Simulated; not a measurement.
# TlBi: how the settings move a single-point run

Question: which choices in the input matter for TlBi? The cell is built on a prototype (wurtzite) and needn't be the phase found in nature.

Method: reference: DFT, r2SCAN, plane waves, PAW.

4 further runs of the same task are left out: 1 for a known fault of the program, 2 that didn't finish, 1 set aside as unsound or not needed. Runs told in other sessions of the task aren't counted.

## Step 1: The system as given

The structure is hexagonal, space group P6_3mc (No. 186). The conventional cell has a = 4.894 Å, b = 4.894 Å, c = 7.953 Å, α = 90.00°, β = 90.00°, γ = 120.00°. Around Tl (site symmetry 3m) lie 4 Bi at 2.99 to 3.01 Å. Around Bi (site symmetry 3m) lie 4 Tl at 2.99 to 3.01 Å.

Structure file:

```
Tl Bi
1.0
     4.89438    0.00000    0.00000
    -2.44719    4.23866    0.00000
     0.00000    0.00000    7.95273
Tl Bi
2 2
Direct
  0.33333 0.66667 0.99845
  0.66667 0.33333 0.49845
  0.33333 0.66667 0.37655
  0.66667 0.33333 0.87655
```

## Step 2: Baseline

File input.yaml:

```yaml
crystal:
  lattice:
    - [4.8943821545, 0.0, 0.0]
    - [-2.4471910773, 4.2386592816, 0.0]
    - [0.0, 0.0, 7.9527334333]
  atoms:
    - { symbol: Tl, position: [0.3333333333, 0.6666666667, -0.0015499564] }
    - { symbol: Tl, position: [0.6666666667, 0.3333333333, 0.4984500436] }
    - { symbol: Bi, position: [0.3333333333, 0.6666666667, 0.3765499564] }
    - { symbol: Bi, position: [0.6666666667, 0.3333333333, 0.8765499564] }
kpoints:
  mp_grid: { grid: [6, 6, 2] }
hamiltonian:
  xc: r2scan
scf:
  occupations: { method: fermi_dirac, width: 0.02 }
  n_extra_bands: 5
output:
  forces: true
  stress: true
  eigenvalues: true
```

Run with:

```console
$ dft run input.yaml --threads 4 --pin off --max-ram 3686MiB --backend cpu --events-out ev --progress --plain --runs-dir out
```

Excerpt of the output:

```text
[...]
Basis set: ecut = 500 eV, 4187 PW (Γ), exchange–correlation on 144×144×240 points (64 copies of the dense FFT grid, shifted against one another)
[...]
k-points: 14 of 72
[...]
SCF iter   1: F=—  HF=-47738.553104 eV  |F-HF|=—  |Δ(HF+E_count)|=         —  Δρ=6.45e-3  dr2=4.21e-2  dr2_τ=2.77e-2  ethr=1.77e-3  ⟨swp⟩=7.6  Hψ=2025  notcnv=0
preconditioner: auto → LDOS  [insulator: Δε(μ)=0.301 eV  Ē_g=16.786 eV  σ=0.020 eV  W_gap=0.87  n_scr=34 (ndim 8)  ℏωp=21.6 eV  f_vac=0.135  D(μ)=1.23/eV (n_scr^D=2)  ε∞_Penn≈2.7  β→1.0]
SCF iter   2: F=—  HF=-47738.566774 eV  |F-HF|=—  |Δ(HF+E_count)|=   1.37e-2  Δρ=3.44e-3  dr2=1.95e-2  dr2_τ=2.86e-3  ethr=7.51e-5  ⟨swp⟩=3.0  Hψ=939  notcnv=0  defer=11
[...]
SCF iter   5: F=—  HF=-47738.558448 eV  |F-HF|=—  |Δ(HF+E_count)|=   5.09e-5  Δρ=3.01e-5  dr2=1.41e-6  dr2_τ=1.85e-7  ethr=4.39e-8  ⟨swp⟩=2.0  Hψ=844  notcnv=0  defer=11
SCF iter   6: F=-47738.558449 eV  HF=-47738.558449 eV  |F-HF|=6.79e-8  |Δ(HF+E_count)|=   9.08e-7  Δρ=6.52e-6  dr2=5.05e-8  dr2_τ=3.43e-9  ethr=1.79e-10  ⟨swp⟩=8.2  Hψ=2432  notcnv=0
[...]
SCF converged after 6 iterations
Free energy (F): -47738.558449 eV
[...]
E sigma→0 (E₀):  -47738.557587 eV
[...]
Fermi energy:    6.486739 eV
[...]
  P = ⅓ Tr σ = -0.0763 GPa (-0.763 kbar)
[...]
```

Wall time 6.2 s (4 threads of Arm Neoverse N1, shared host); peak memory 0.7 GiB.

## Step 3: Changed: pseudopotentials.kind nc

input.yaml: that of step 2 with these lines changed.

```diff
@@ -14,2 +14,3 @@
   xc: r2scan
+  pseudopotentials: { kind: nc }
 scf:
```

Run with:

```console
$ dft run input.yaml --threads 4 --pin off --max-ram 3686MiB --backend cpu --events-out ev --progress --plain --runs-dir out
```

Output, shortened:

```text
Warning: RAYON_NUM_THREADS=4 ignored (pool sized by the plan → 4); use --threads N
scf.n_extra_bands = 5 over 28 filled bands (N_el = 56.0): the run solves 33 bands
[...]
Pseudopotentials: kind: nc
Pseudopotential: Tl, nc, valence charge 13, recommended cutoff 820 eV (normal), Tl.nc.paw
Pseudopotential: Bi, nc, valence charge 15, recommended cutoff 1006.821291 eV (normal), Bi.nc.paw
Functional definition: r2SCAN
[...]
Crystal: 4 atoms, lattice volume = 164.984 Å³
Basis set: ecut = 1006.821291 eV, 11981 PW (Γ), exchange–correlation on 216×216×360 points (64 copies of the dense FFT grid, shifted against one another)
Bands: 33, of which v1, the nominal top of the filled ones, is band 28 counted from 1 (27 counted from 0)
Symmetry: 12 space group operations
Space group: P63mc (ITA 186), of the structure as read, at distance tolerance 5.5e-5 Å
k-points: 14 of 72
[...]
SCF iter   1: F=—  HF=-9265.326493 eV  |F-HF|=—  |Δ(HF+E_count)|=         —  Δρ=1.72e-2  dr2=6.33e-1  dr2_τ=1.76e-1  ethr=1.11e-3  ⟨swp⟩=2.0  Hψ=5433  notcnv=0
[...]
SCF iter   7: F=-9265.280240 eV  HF=-9265.280240 eV  |F-HF|=1.79e-8  |Δ(HF+E_count)|=   4.76e-7  Δρ=4.90e-6  dr2=2.39e-8  dr2_τ=9.65e-9  ethr=1.79e-10  ⟨swp⟩=23.6  Hψ=4814  notcnv=0
[...]
SCF converged after 7 iterations
Free energy (F): -9265.280240 eV
[...]
E sigma→0 (E₀):  -9265.279370 eV
Entropy (-TS):   -0.001742 eV (-0.435 meV/atom)
Fermi energy:    6.667368 eV
[...]
--- Forces (eV/Å), atoms counted from 1 ---
  atom   1  Tl     0.00000000    -0.00000000     0.02434748
  atom   2  Tl     0.00000000    -0.00000000     0.02434748
  atom   3  Bi     0.00000000     0.00000000    -0.02434940
  atom   4  Bi    -0.00000000    -0.00000000    -0.02434940
[...]
--- Stress (GPa, compression-positive) ---
        0.027508      -0.000000       0.000000
       -0.000000       0.027508       0.000000
        0.000000       0.000000      -0.214303
  P = ⅓ Tr σ = -0.0531 GPa (-0.531 kbar)
--- Band table (eV; the first three rows and the last of 14) ---
[...]
```

Run time: 34 s. Hardware: 4 threads of Arm Neoverse N1, shared host; peak memory 1.6 GiB.

A change of potentials puts the total energy on another scale; pressure, gap, moments and forces, where computed, barely move. The two sets of potentials agree on what can be compared. Cost: 7 SCF cycles against 6, 34 s against 6.2 s.

## Step 4: Changed: exchange pbe, correlation pbe, coeff 0.75, omega 0.3

input.yaml: that of step 2 with these lines changed.

```diff
@@ -13,3 +13,3 @@
 hamiltonian:
-  xc: r2scan
+  xc: { exchange: pbe, correlation: pbe, exx: { coeff: 0.75, omega: 0.3 } }
 scf:
```

Run with:

```console
$ dft run input.yaml --threads 4 --pin off --max-ram 3686MiB --backend cpu --events-out ev --progress --plain --runs-dir out
```

Output, shortened:

```text
Warning: output.stress: scf.convergence.dr2_threshold = 1e-7 eV (the SCF's general default) is looser than the 4e-10 eV advised for a printed stress (1e-10 eV for each atom of the cell: 4). What an SCF threshold leaves in a stress goes as its square root, and in the free energy as the [...]
Warning: output.stress: scf.exx.energy_threshold = 1e-6 eV is looser than the 4e-8 eV advised for a stress under a hybrid functional (1e-8 eV for each atom of the cell: 4). Every SCF of the exchange loop can meet its threshold on dr2 while the loop round them stops early: no threshold on [...]
Warning: RAYON_NUM_THREADS=4 ignored (pool sized by the plan → 4); use --threads N
scf.n_extra_bands = 5 over 28 filled bands (N_el = 56.0): the run solves 33 bands
[...]
Pseudopotentials: kind: paw
Pseudopotential: Tl, paw, valence charge 13, recommended cutoff 420 eV (normal), Tl.paw
Pseudopotential: Bi, paw, valence charge 15, recommended cutoff 420 eV (normal), Bi.paw
Functional definition: unnamed
[...]
Crystal: 4 atoms, lattice volume = 164.984 Å³
Basis set: ecut = 420 eV, 3273 PW (Γ), exchange–correlation on 72×72×108 points (8 copies of the dense FFT grid, shifted against one another)
[...]
SCF iter   5: F=-47725.051805 eV  HF=-47725.051805 eV  |F-HF|=2.18e-11  |Δ(HF+E_count)|=  1.09e-10  Δρ=2.23e-7  dr2=1.86e-10  ethr=1.19e-12  ⟨swp⟩=5.1  Hψ=1194  notcnv=0  defer=2
[...]
hybrid outer 3: dexx = +1.249e-7 eV, tail = 3.86e-9 eV, Δε = 4.49e-4 eV (about 2.45e-5 eV left of the loop's levels), ΔF = 1.77e-3 eV/Å (tail 3.91e-4)
hybrid SCF converged: 3 outer / 21 inner (+8 warm-up), last move |dexx| = 1.25e-7 eV, tail = 3.86e-9 eV
Stability not checked: this state was not tested for a lower state beside it, because the functional holds exact exchange (a hybrid, or Hartree-Fock), whose exchange loop this test does not read (fock_operator; see scf.lower_state_search)
Free energy (F): -47725.051805 eV
Frozen-core exchange: fock
[...]
E sigma→0 (E₀):  -47725.051305 eV
Entropy (-TS):   -0.001000 eV (-0.250 meV/atom)
Fermi energy:    6.226233 eV
[...]
--- Forces (eV/Å), atoms counted from 1 ---
  atom   1  Tl     0.00000000     0.00000000     0.07307189
  atom   2  Tl     0.00000000    -0.00000000     0.07307189
  atom   3  Bi    -0.00000000     0.00000000    -0.07322843
  atom   4  Bi     0.00000000     0.00000000    -0.07322843
[...]
--- Stress (GPa, compression-positive) ---
       -2.698005      -0.000000       0.000000
       -0.000000      -2.698005      -0.000000
        0.000000      -0.000000      -2.798627
  P = ⅓ Tr σ = -2.7315 GPa (-27.315 kbar)
--- Band table (eV; the first three rows and the last of 14) ---
[...]
```

Run time: 1.8 min. Hardware: 4 threads of Arm Neoverse N1, shared host; peak memory 3 GiB.

After a change of functional the difference of the totals has no physical meaning; the pressure goes from -0.1 to -2.7 GPa, the mesh shows a spacing of 0.02 eV at the Fermi level, which on a coarse mesh need not be a gap and the largest force goes from 0.03 to 0.07 eV/Å. At this fixed cell a lower pressure means that this functional prefers a smaller volume than the reference. Cost: 29 SCF cycles against 6, 1.8 min against 6.2 s.

## Step 5: Comparison

```
                                                    run     ending   energy change  pressure (GPa)  gap (eV)  force (eV/Å)  cycles     time
                                              reference  converged               -            -0.1      0.00          0.03       6    6.2 s
                            1: pseudopotentials.kind nc  converged  not comparable            -0.1      0.00          0.02       7     34 s
2: exchange pbe, correlation pbe, coeff 0.75, omega 0.3  converged  not comparable            -2.7      0.02          0.07      29  1.8 min
```

Residual by cycle in the longest SCF loop of each run; runs are numbered as in the table. The quantity is the density residual dr2, in eV.

```
cycle  reference    run 1    run 2
    1     0.0421    0.633   6.7e-5
    2     0.0195   0.0792   6.4e-5
    3     2.9e-4  0.00948   1.4e-5
    4     2.5e-5   8.1e-4   2.6e-6
    5     1.4e-6   2.6e-5   3.8e-7
    6     5.1e-8   1.1e-6   9.6e-8
    7          -   2.4e-8   1.6e-8
    8          -        -   3.3e-9
    9          -        -  4.9e-10
```

What this shows: Of the variants the dearest is «exchange pbe, correlation pbe, coeff 0.75, omega 0.3» (1.8 min), the cheapest «pseudopotentials.kind nc» (34 s), on a shared host.
